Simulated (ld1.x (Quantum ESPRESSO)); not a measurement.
**Fe, ultrasoft: a sweep of the radius of the local potential**

One potential is built and tested. Then the radius of the local potential is changed, to learn what it costs or gains.

Program: ld1.x (Quantum ESPRESSO) 7.5. Reference atom: BP86, fully relativistic, spherical and spin-unpolarised. All values are calculated.

## 1. Settings

The settings as typed:

| Property | Result |
| --- | --- |
| element | iron (Fe, Z = 26) |
| type | ultrasoft |
| frozen core | [Ne] |
| valence charge | 16 |
| reference configuration | 3s2 3p6 3d6 4s2 4p0 |
| partial waves | 3s (bound): rcut 1.15, rcutus 1.50 bohr; 4s (bound): rcut 1.15, rcutus 1.50 bohr; 3p (bound): rcut 1.30, rcutus 1.40 bohr; 4p (bound, empty): rcut 1.30, rcutus 1.40 bohr; 3d (bound): rcut 1.30, rcutus 1.60 bohr; 3d channel at -0.1 Ry: rcut 1.30, rcutus 1.60 bohr |
| local potential | all-electron potential smoothed inside 0.92 bohr (lloc = -1) |
| core correction | Bessel-smoothed model core inside 1.30 bohr |
| augmentation charge | PSQ, inside the norm-conserving radii |

The outer shells as boxes (Hund's rule for the drawing; the calculation is spin-unpolarised):

```
[Ne] core
3s [↑↓]
3p [↑↓][↑↓][↑↓]
3d [↑↓][↑ ][↑ ][↑ ][↑ ]
4s [↑↓]
4p [  ][  ][  ]
```

## 2. Generation of the first potential

File Fe.in:

```
 &input
   title='Fe', zed=26., rel=2, dft='BP', iswitch=3,
   config='[Ar] 3d6 4s2 4p0', rel_dist='average',
   nld=5, rlderiv=1.75, eminld=-9.0, emaxld=5.0, deld=0.04
 /
 &inputp
   pseudotype=3, tm=.true., lloc=-1, rcloc=0.92,
   nlcc=.true., new_core_ps=.true., rcore=1.30,
   which_augfun='PSQ', rmatch_augfun_nc=.true.,
   file_pseudopw='Fe.UPF', file_wfcaegen='ae.wfc', file_wfcncgen='nc.wfc', file_beta='beta', file_chi='chi', file_wfcusgen='us.wfc'
 /
6
3S  1  0   2.00   0.00  1.15  1.50  0.0
4S  2  0   2.00   0.00  1.15  1.50  0.0
3P  2  1   6.00   0.00  1.30  1.40  0.0
4P  3  1   0.00   0.00  1.30  1.40  0.0
3D  3  2   6.00   0.00  1.30  1.60  0.0
3D  3  2   0.00  -0.10  1.30  1.60  0.0
 &test
   configts(1)='3s2 3p6 3d6 4s2 4p0'
 /
```

Run with:

```bash
ld1.x < Fe.in > Fe.out
```

Output in Fe.out (without the banner and most projector matrices):

```text
     Program LD1 v.7.5
     --------------------------- All-electron run ----------------------------

     Fe
     dirac relativistic calculation

     atomic number is 26.00
     dft =BP   lsd =0 sic =0 latt =0  beta=0.20 tr2=1.0E-14
     Exchange-correlation= BP
                           (   1   1   1   1   0   0   0)
     mesh =1191 r(mesh) = 101.18024 a.u. xmin = -7.00 dx = 0.01250
     1 Ry =  13.60569312 eV, c = 137.03599908

     n l j   nl                  e(Ry)          e(Ha)          e(eV)
     Spin orbit split results
     1 0 0.5 1S 1( 2.00)      -514.4862      -257.2431     -6999.9417
     2 0 0.5 2S 1( 2.00)       -60.2626       -30.1313      -819.9140
     2 1 0.5 2P 1( 2.00)       -51.9609       -25.9805      -706.9646
     2 1 1.5 2P 1( 4.00)       -51.0431       -25.5215      -694.4767
     3 0 0.5 3S 1( 2.00)        -6.9155        -3.4578       -94.0905
     3 1 0.5 3P 1( 2.00)        -4.4957        -2.2479       -61.1677
     3 1 1.5 3P 1( 4.00)        -4.3822        -2.1911       -59.6226
     3 2 1.5 3D 1( 2.40)        -0.5688        -0.2844        -7.7385
     3 2 2.5 3D 1( 3.60)        -0.5576        -0.2788        -7.5863
     4 0 0.5 4S 1( 2.00)        -0.4012        -0.2006        -5.4593
     4 1 0.5 4P 1( 0.00)        -0.1068        -0.0534        -1.4524
     4 1 1.5 4P 1( 0.00)        -0.1033        -0.0517        -1.4061
     Averaged results
     1 0     1S 1( 2.00)      -514.4862      -257.2431     -6999.9417
     2 0     2S 1( 2.00)       -60.2626       -30.1313      -819.9140
     2 1     2P 1( 6.00)       -51.3490       -25.6745      -698.6393
     3 0     3S 1( 2.00)        -6.9155        -3.4578       -94.0905
     3 1     3P 1( 6.00)        -4.4200        -2.2100       -60.1376
     3 2     3D 1( 6.00)        -0.5621        -0.2810        -7.6472
     4 0     4S 1( 2.00)        -0.4012        -0.2006        -5.4593
     4 1     4P 1( 0.00)        -0.1045        -0.0522        -1.4216

     final scf error:  4.7E-15 reached in  29 iterations

     Etot =   -2545.830487 Ry,   -1272.915243 Ha,  -34637.788349 eV

     Ekin =    2581.194632 Ry,    1290.597316 Ha,   35118.942048 eV
     Encl =   -6091.805756 Ry,   -3045.902878 Ha,  -82883.239686 eV
     Eh   =    1076.834767 Ry,     538.417384 Ha,   14651.083384 eV
     Exc  =    -112.054129 Ry,     -56.027065 Ha,   -1524.574095 eV

     normalization and overlap integrals

     s(1S/1S) =  1.000000  <r> =   0.0584  <r2> =    0.0046  r(max) =   0.0385
     s(2S/2S) =  1.000000  <r> =   0.2667  <r2> =    0.0841  r(max) =   0.2213
     s(2P/2P) =  1.000000  <r> =   0.2334  <r2> =    0.0671  r(max) =   0.1790
     s(2P/2P) =  1.000000  <r> =   0.2365  <r2> =    0.0687  r(max) =   0.1812
     s(3S/3S) =  1.000000  <r> =   0.8104  <r2> =    0.7587  r(max) =   0.6990
     s(3P/3P) =  1.000000  <r> =   0.8513  <r2> =    0.8559  r(max) =   0.7078
     s(3P/3P) =  1.000000  <r> =   0.8608  <r2> =    0.8750  r(max) =   0.7167
     s(3D/3D) =  1.000000  <r> =   1.1376  <r2> =    1.7539  r(max) =   0.7078
     s(3D/3D) =  1.000000  <r> =   1.1447  <r2> =    1.7778  r(max) =   0.7078
     s(4S/4S) =  1.000000  <r> =   2.9715  <r2> =   10.2704  r(max) =   2.4095
     s(4P/4P) =  1.000000  <r> =   4.3079  <r2> =   22.3919  r(max) =   3.2933
     s(4P/4P) =  1.000000  <r> =   4.3629  <r2> =   22.9748  r(max) =   3.3348

     ------------------------ End of All-electron run ------------------------

     --------------------- Generating US pseudopotential ---------------------

      Generating local potential from pseudized AE potential:
      Matching radius rcloc =   0.9200

      Local pseudo, rcloc= 0.920 Estimated cut-off energy=    29.17 Ry

      Computing core charge for nlcc:

       r > 1.31 : true rho core
      Core charge pseudized with two Bessel functions
      Integrated core pseudo-charge :   0.00

     Fully relativistic calculation: |psi|^2

     Wfc 3S LC norm =  0.99965089 SC norm =  0.00034881 missing  0.00000030

     Wfc 4S LC norm =  0.99996940 SC norm =  0.00002718 missing  0.00000342

     Wfc 3P LC norm =  0.99969125 SC norm =  0.00030852 missing  0.00000023

     Wfc 3P LC norm =  0.99969661 SC norm =  0.00030251 missing  0.00000088

     Wfc 4P LC norm =  0.99998557 SC norm =  0.00001277 missing  0.00000167

     Wfc 4P LC norm =  0.99998591 SC norm =  0.00000987 missing  0.00000422

     Wfc 3D LC norm =  0.99981124 SC norm =  0.00018873 missing  0.00000003

     Wfc 3D LC norm =  0.99981280 SC norm =  0.00018176 missing  0.00000544
      Wfc-us  3S rcutus= 1.517  Estimated cut-off energy=    24.19 Ry
      Wfc-us  4S rcutus= 1.517  Estimated cut-off energy=    49.95 Ry
      Wfc-us  3P rcutus= 1.408  Estimated cut-off energy=    42.54 Ry
      Wfc-us  3P rcutus= 1.408  Estimated cut-off energy=    42.46 Ry
      Wfc-us  4P rcutus= 1.408  Estimated cut-off energy=    79.48 Ry
      Wfc-us  4P rcutus= 1.408  Estimated cut-off energy=    79.12 Ry
      Wfc-us  3D rcutus= 1.595  Estimated cut-off energy=    45.69 Ry
      Wfc-us  3D rcutus= 1.595  Estimated cut-off energy=    45.67 Ry
      Wfc-us  3D rcutus= 1.595  Estimated cut-off energy=    50.77 Ry
      Wfc-us  3D rcutus= 1.595  Estimated cut-off energy=    50.50 Ry

     Q pseudized with Bessel functions
     Expected ecutrho=     245.8869 due to l1=  2   l2=  2

     ------------------- End of pseudopotential generation -------------------

     [... the all-electron block is printed once more ...]


     Computing logarithmic derivative in   1.75185
     Computing logarithmic derivative in   1.75185
     Computing the partial wave expansion
     R is outside the sphere for l=    0 j= 0.50
     R is outside the sphere for l=    0 j= 0.50
     R is outside the sphere for l=    1 j= 0.50
     R is outside the sphere for l=    1 j= 0.50
     R is outside the sphere for l=    1 j= 1.50
     R is outside the sphere for l=    1 j= 1.50
     R is outside the sphere for l=    2 j= 1.50
     R is outside the sphere for l=    2 j= 1.50
     R is outside the sphere for l=    2 j= 2.50
     R is outside the sphere for l=    2 j= 2.50

     ---------------------- Testing the pseudopotential ----------------------

     Fe
     dirac relativistic calculation

     atomic number is 26.00   valence charge is 16.00
     dft =BP   lsd =0 sic =0 latt =0  beta=0.20 tr2=1.0E-14
     mesh =1191 r(mesh) = 101.18024 xmin = -7.00 dx = 0.01250

     n l  j  nl             e AE (Ry)       e PS (Ry)    De AE-PS (Ry)
     1 0 0.5 3S   1( 2.00)       -6.91552       -6.91552       -0.00000
     2 1 0.5 3P   1( 2.00)       -4.49574       -4.49574       -0.00000
     2 1 1.5 3P   1( 4.00)       -4.38218       -4.38218        0.00000
     3 2 1.5 3D   1( 2.40)       -0.56877       -0.56877       -0.00000
     3 2 2.5 3D   1( 3.60)       -0.55759       -0.55759        0.00000
     2 0 0.5 4S   1( 2.00)       -0.40125       -0.40125       -0.00000
     3 1 0.5 4P   1( 0.00)       -0.10675       -0.10674       -0.00001
     3 1 1.5 4P   1( 0.00)       -0.10335       -0.10335       -0.00000

     eps = 4.1E-15  iter =  9

     Etot =   -2545.830487 Ry,   -1272.915243 Ha,  -34637.788349 eV
     Etotps =  -249.480248 Ry,    -124.740124 Ha,   -3394.351694 eV

     Ekin =      61.321070 Ry,      30.660535 Ha,     834.315656 eV
     Encl =    -584.295893 Ry,    -292.147946 Ha,   -7949.750613 eV
     Ehrt =     212.768057 Ry,     106.384028 Ha,    2894.856884 eV
     Ecxc =     -25.869299 Ry,     -12.934649 Ha,    -351.969742 eV
     (Ecc =      -0.000843 Ry,      -0.000422 Ha,      -0.011472 eV)
     Epseu=      86.595818 Ry,      43.297909 Ha,    1178.196120 eV

     ---------------------- End of pseudopotential test ----------------------
```

Run time: 2 s. Hardware: 1 thread, shared host. (Generation and the later configuration tests together.)

## 3. Configuration tests

File Fe.test.in:

```
 &input
   title='Fe', zed=26., rel=2, dft='BP', iswitch=2,
   config='[Ar] 3d6 4s2 4p0', rel_dist='average'
 /
 &test
   file_pseudo='Fe.UPF', nconf=8,
   configts(1)='3s2 3p6 3d6 4s2 4p0',
   configts(2)='3s2 3p6 3d6 4s1 4p0',
   configts(3)='3s2 3p6 3d6 4s0 4p0',
   configts(4)='3s2 3p6 3d5 4s0 4p0',
   configts(5)='3s2 3p6 3d6 4s1 4p1',
   configts(6)='3s2 3p6 3d4 4s0 4p0',
   configts(7)='3s2 3p6 3d5 4s2 4p0',
   configts(8)='3s2 3p6 3d6 4s0 4p1'
 /
```

Run with:

```bash
ld1.x < Fe.test.in > Fe.test.out
```

Fe.test.out, the pseudopotential blocks:

```text
     ---------------------- Testing the pseudopotential ----------------------

     Fe
     dirac relativistic calculation

     atomic number is 26.00   valence charge is 16.00
     dft =BP   lsd =0 sic =0 latt =0  beta=0.20 tr2=1.0E-14
     mesh =1191 r(mesh) = 101.18024 xmin = -7.00 dx = 0.01250

     n l  j  nl             e AE (Ry)       e PS (Ry)    De AE-PS (Ry)
     1 0 0.5 3S   1( 2.00)       -6.91552       -6.91552       -0.00000
     2 1 0.5 3P   1( 2.00)       -4.49574       -4.49574       -0.00000
     2 1 1.5 3P   1( 4.00)       -4.38218       -4.38218        0.00000
     3 2 1.5 3D   1( 2.40)       -0.56877       -0.56877       -0.00000
     3 2 2.5 3D   1( 3.60)       -0.55759       -0.55759        0.00000
     2 0 0.5 4S   1( 2.00)       -0.40125       -0.40125       -0.00000
     3 1 0.5 4P   1( 0.00)       -0.10675       -0.10675       -0.00001
     3 1 1.5 4P   1( 0.00)       -0.10335       -0.10335       -0.00000

     eps = 3.4E-15  iter =  9

     Etot =   -2545.830487 Ry,   -1272.915243 Ha,  -34637.788349 eV
     Etotps =  -249.480249 Ry,    -124.740125 Ha,   -3394.351709 eV

     Ekin =      61.321069 Ry,      30.660534 Ha,     834.315640 eV
     Encl =    -584.295893 Ry,    -292.147947 Ha,   -7949.750616 eV
     Ehrt =     212.768057 Ry,     106.384028 Ha,    2894.856889 eV
     Ecxc =     -25.869299 Ry,     -12.934649 Ha,    -351.969742 eV
     (Ecc =      -0.000843 Ry,      -0.000422 Ha,      -0.011472 eV)
     Epseu=      86.595818 Ry,      43.297909 Ha,    1178.196119 eV

     ---------------------- End of pseudopotential test ----------------------

     ---------------------- Testing the pseudopotential ----------------------

     Fe
     [...]
     n l  j  nl             e AE (Ry)       e PS (Ry)    De AE-PS (Ry)
     1 0 0.5 3S   1( 2.00)       -7.54406       -7.54431        0.00025
     2 1 0.5 3P   1( 2.00)       -5.12507       -5.12501       -0.00005
     2 1 1.5 3P   1( 4.00)       -5.01171       -5.01162       -0.00008
     3 2 1.5 3D   1( 2.40)       -1.19174       -1.19225        0.00051
     3 2 2.5 3D   1( 3.60)       -1.18039       -1.18089        0.00050
     2 0 0.5 4S   1( 1.00)       -0.92119       -0.92108       -0.00011
     3 1 0.5 4P   1( 0.00)       -0.55286       -0.55288        0.00002
     3 1 1.5 4P   1( 0.00)       -0.54663       -0.54666        0.00003

     eps = 7.2E-15  iter = 16

     Etot =   -2545.174760 Ry,   -1272.587380 Ha,  -34628.866729 eV
     Etotps =  -248.824572 Ry,    -124.412286 Ha,   -3385.430773 eV
     dEtot_ae =       0.655727 Ry
     dEtot_ps =       0.655677 Ry,   Delta E=       0.000050 Ry

     [...]
     ---------------------- End of pseudopotential test ----------------------

     ---------------------- Testing the pseudopotential ----------------------

     Fe
     [...]
     n l  j  nl             e AE (Ry)       e PS (Ry)    De AE-PS (Ry)
     1 0 0.5 3S   1( 2.00)       -8.26733       -8.26809        0.00076
     2 1 0.5 3P   1( 2.00)       -5.84890       -5.84890        0.00000
     2 1 1.5 3P   1( 4.00)       -5.73574       -5.73567       -0.00006
     3 2 1.5 3D   1( 2.40)       -1.90292       -1.90434        0.00142
     3 2 2.5 3D   1( 3.60)       -1.89131       -1.89271        0.00140
     2 0 0.5 4S   1( 0.00)       -1.47312       -1.47281       -0.00031
     3 1 0.5 4P   1( 0.00)       -1.03747       -1.03764        0.00017
     3 1 1.5 4P   1( 0.00)       -1.02830       -1.02846        0.00016

     eps = 3.6E-15  iter = 18

     Etot =   -2543.976209 Ry,   -1271.988104 Ha,  -34612.559605 eV
     Etotps =  -247.626223 Ry,    -123.813111 Ha,   -3369.126395 eV
     dEtot_ae =       1.854278 Ry
     dEtot_ps =       1.854026 Ry,   Delta E=       0.000252 Ry

     [...]
     ---------------------- End of pseudopotential test ----------------------

     ---------------------- Testing the pseudopotential ----------------------

     Fe
     [...]
     n l  j  nl             e AE (Ry)       e PS (Ry)    De AE-PS (Ry)
     1 0 0.5 3S   1( 2.00)       -9.64042       -9.63462       -0.00580  !
     2 1 0.5 3P   1( 2.00)       -7.20581       -7.20147       -0.00434
     2 1 1.5 3P   1( 4.00)       -7.08950       -7.08534       -0.00416
     3 2 1.5 3D   1( 2.00)       -3.18782       -3.18194       -0.00588  !
     3 2 2.5 3D   1( 3.00)       -3.17470       -3.16889       -0.00581  !
     2 0 0.5 4S   1( 0.00)       -2.27128       -2.27214        0.00086
     3 1 0.5 4P   1( 0.00)       -1.74789       -1.74835        0.00046
     3 1 1.5 4P   1( 0.00)       -1.73436       -1.73455        0.00019

     eps = 3.5E-15  iter = 19

     Etot =   -2541.456194 Ry,   -1270.728097 Ha,  -34578.273055 eV
     Etotps =  -245.107688 Ry,    -122.553844 Ha,   -3334.859980 eV
     dEtot_ae =       4.374293 Ry
     dEtot_ps =       4.372561 Ry,   Delta E=       0.001732 Ry

     [...]
     ---------------------- End of pseudopotential test ----------------------

     ---------------------- Testing the pseudopotential ----------------------

     Fe
     [...]
     n l  j  nl             e AE (Ry)       e PS (Ry)    De AE-PS (Ry)
     1 0 0.5 3S   1( 2.00)       -7.04284       -7.04342        0.00059
     2 1 0.5 3P   1( 2.00)       -4.62330       -4.62399        0.00069
     2 1 1.5 3P   1( 4.00)       -4.50984       -4.51043        0.00059
     3 2 1.5 3D   1( 2.40)       -0.69191       -0.69250        0.00059
     3 2 2.5 3D   1( 3.60)       -0.68062       -0.68120        0.00057
     2 0 0.5 4S   1( 1.00)       -0.47964       -0.47965        0.00001
     3 1 0.5 4P   1( 0.33)       -0.16885       -0.16874       -0.00011
     3 1 1.5 4P   1( 0.67)       -0.16492       -0.16484       -0.00009

     eps = 2.1E-15  iter = 14

     Etot =   -2545.525717 Ry,   -1272.762858 Ha,  -34633.641742 eV
     Etotps =  -249.175437 Ry,    -124.587719 Ha,   -3390.204535 eV
     dEtot_ae =       0.304770 Ry
     dEtot_ps =       0.304812 Ry,   Delta E=      -0.000042 Ry

     [...]
     ---------------------- End of pseudopotential test ----------------------

     ---------------------- Testing the pseudopotential ----------------------

     Fe
     [...]
     n l  j  nl             e AE (Ry)       e PS (Ry)    De AE-PS (Ry)
     1 0 0.5 3S   1( 2.00)      -11.20535      -11.18875       -0.01659  !
     2 1 0.5 3P   1( 2.00)       -8.75098       -8.73941       -0.01157  !
     2 1 1.5 3P   1( 4.00)       -8.63033       -8.61923       -0.01110  !
     3 2 1.5 3D   1( 1.60)       -4.66988       -4.64955       -0.02033  !
     3 2 2.5 3D   1( 2.40)       -4.65519       -4.63506       -0.02013  !
     2 0 0.5 4S   1( 0.00)       -3.17417       -3.17558        0.00142
     3 1 0.5 4P   1( 0.00)       -2.57290       -2.56962       -0.00329
     3 1 1.5 4P   1( 0.00)       -2.55481       -2.55029       -0.00451

     eps = 8.8E-15  iter = 22

     Etot =   -2537.550754 Ry,   -1268.775377 Ha,  -34525.136841 eV
     Etotps =  -241.214855 Ry,    -120.607428 Ha,   -3281.895297 eV
     dEtot_ae =       8.279733 Ry
     dEtot_ps =       8.265394 Ry,   Delta E=       0.014339 Ry

     [...]
     ---------------------- End of pseudopotential test ----------------------

     ---------------------- Testing the pseudopotential ----------------------

     Fe
     [...]
     n l  j  nl             e AE (Ry)       e PS (Ry)    De AE-PS (Ry)
     1 0 0.5 3S   1( 2.00)       -8.02310       -8.01747       -0.00563  !
     2 1 0.5 3P   1( 2.00)       -5.59054       -5.58684       -0.00370
     2 1 1.5 3P   1( 4.00)       -5.47446       -5.47097       -0.00349
     3 2 1.5 3D   1( 2.00)       -1.60060       -1.59422       -0.00638  !
     3 2 2.5 3D   1( 3.00)       -1.58800       -1.58170       -0.00630  !
     2 0 0.5 4S   1( 2.00)       -1.04677       -1.04702        0.00025
     3 1 0.5 4P   1( 0.00)       -0.63975       -0.63919       -0.00056
     3 1 1.5 4P   1( 0.00)       -0.63209       -0.63151       -0.00058

     eps = 6.9E-15  iter = 16

     Etot =   -2544.775739 Ry,   -1272.387869 Ha,  -34623.437771 eV
     Etotps =  -248.428026 Ry,    -124.214013 Ha,   -3380.035480 eV
     dEtot_ae =       1.054748 Ry
     dEtot_ps =       1.052223 Ry,   Delta E=       0.002525 Ry

     [...]
     ---------------------- End of pseudopotential test ----------------------

     ---------------------- Testing the pseudopotential ----------------------

     Fe
     [...]
     n l  j  nl             e AE (Ry)       e PS (Ry)    De AE-PS (Ry)
     1 0 0.5 3S   1( 2.00)       -7.65300       -7.65409        0.00109
     2 1 0.5 3P   1( 2.00)       -5.23394       -5.23504        0.00110
     2 1 1.5 3P   1( 4.00)       -5.12063       -5.12155        0.00092
     3 2 1.5 3D   1( 2.40)       -1.29516       -1.29643        0.00127
     3 2 2.5 3D   1( 3.60)       -1.28371       -1.28494        0.00123
     2 0 0.5 4S   1( 0.00)       -0.98499       -0.98485       -0.00013
     3 1 0.5 4P   1( 0.33)       -0.61208       -0.61169       -0.00039
     3 1 1.5 4P   1( 0.67)       -0.60569       -0.60533       -0.00035

     eps = 5.6E-15  iter = 13

     Etot =   -2544.800437 Ry,   -1272.400218 Ha,  -34623.773803 eV
     Etotps =  -248.450211 Ry,    -124.225106 Ha,   -3380.337329 eV
     dEtot_ae =       1.030050 Ry
     dEtot_ps =       1.030038 Ry,   Delta E=       0.000012 Ry

     [...]
     ---------------------- End of pseudopotential test ----------------------
```

Energies count from the reference configuration 3s2 3p6 3d6 4s2 4p0; the error is all-electron less pseudo.

```tsv
valence configuration	charge	ΔE all-electron (eV)	error AE − PS (meV)
3s2 3p6 3d6 4s1 4p0	+1	8.922	+0.7
3s2 3p6 3d6 4s0 4p0	+2	25.229	+3.4
3s2 3p6 3d5 4s0 4p0	+3	59.515	+24
3s2 3p6 3d6 4s1 4p1	0	4.147	-0.6
3s2 3p6 3d4 4s0 4p0	+4	112.652	+195
3s2 3p6 3d5 4s2 4p0	+1	14.351	+34
3s2 3p6 3d6 4s0 4p1	+1	14.015	+0.2
```

## 4. Does it scatter like the atom?

Taken from the files of the generation run. The phase is arctan(r·u′/u) with u = r·R, unwrapped, with energies in Ry. A pole is an energy at which the radial function vanishes at the test radius. The pseudo phase is shifted by a multiple of π to meet the all-electron one at the reference energy. Levels narrower than the energy grid can be missing from the poles. Left out: s, p1/2, p3/2, where the overlap operator is not positive , so their phases aren't trusted. The last column is the largest difference on the grid between −1 and +1 Ry.

| channel | radius (bohr) | reference (Ry) | poles AE | poles PS | window around the reference with phases within 0.05 rad (Ry) | largest difference near zero (rad) |
| --- | --- | --- | --- | --- | --- | --- |
| d3/2 | 1.75 | -0.57 | 0.15 | 0.15 | the whole range | 0.000 |
| d5/2 | 1.75 | -0.56 | 0.17 | 0.17 | the whole range | 0.000 |

Phases (rad) along the scan:

| E (Ry) | d5/2 AE | d5/2 PS | d3/2 AE | d3/2 PS |
| --- | --- | --- | --- | --- |
| -9.00 | 1.381 | 1.382 | 1.381 | 1.382 |
| -8.52 | 1.376 | 1.376 | 1.376 | 1.376 |
| -8.04 | 1.370 | 1.371 | 1.370 | 1.371 |
| -7.56 | 1.364 | 1.364 | 1.364 | 1.364 |
| -7.08 | 1.357 | 1.357 | 1.357 | 1.357 |
| -6.60 | 1.349 | 1.349 | 1.349 | 1.349 |
| -6.12 | 1.340 | 1.340 | 1.340 | 1.340 |
| -5.64 | 1.330 | 1.330 | 1.330 | 1.330 |
| -5.16 | 1.318 | 1.319 | 1.318 | 1.319 |
| -4.68 | 1.305 | 1.305 | 1.304 | 1.305 |
| -4.20 | 1.288 | 1.288 | 1.288 | 1.288 |
| -3.72 | 1.267 | 1.267 | 1.267 | 1.267 |
| -3.24 | 1.240 | 1.240 | 1.240 | 1.240 |
| -2.76 | 1.203 | 1.203 | 1.203 | 1.203 |
| -2.28 | 1.147 | 1.147 | 1.147 | 1.147 |
| -1.80 | 1.048 | 1.048 | 1.046 | 1.046 |
| -1.32 | 0.812 | 0.812 | 0.804 | 0.804 |
| -0.84 | -0.098 | -0.098 | -0.136 | -0.136 |
| -0.36 | -1.248 | -1.248 | -1.264 | -1.264 |
| 0.12 | -1.555 | -1.555 | -1.561 | -1.561 |
| 0.60 | -1.682 | -1.682 | -1.686 | -1.686 |
| 1.08 | -1.763 | -1.763 | -1.766 | -1.766 |
| 1.56 | -1.831 | -1.830 | -1.834 | -1.834 |
| 2.04 | -1.899 | -1.898 | -1.902 | -1.902 |
| 2.52 | -1.978 | -1.977 | -1.982 | -1.981 |
| 3.00 | -2.082 | -2.079 | -2.087 | -2.084 |
| 3.48 | -2.233 | -2.227 | -2.241 | -2.234 |
| 3.96 | -2.474 | -2.460 | -2.486 | -2.472 |
| 4.44 | -2.870 | -2.837 | -2.888 | -2.855 |
| 4.92 | -3.396 | -3.347 | -3.416 | -3.367 |

## 5. Cutoff and ghost test in a Bessel basis

This step uses the generator's waves and projectors in a separate script. Basis: spherical Bessel functions vanishing at 20 bohr, q² up to the cutoff; potential fixed at the reference.

Even at 400 Ry an occupied level stays 13 mRy from its reference, so no cutoffs are read; the levels have long settled, so the basis size isn't the cause: the level found isn't the valence state, or the test fails for this file. The overlap operator is not positive in s, p1/2, p3/2 (lowest eigenvalue -0.608), so the test is not defined there. The ghost test is not conclusive.

[end of part 1 of 2]
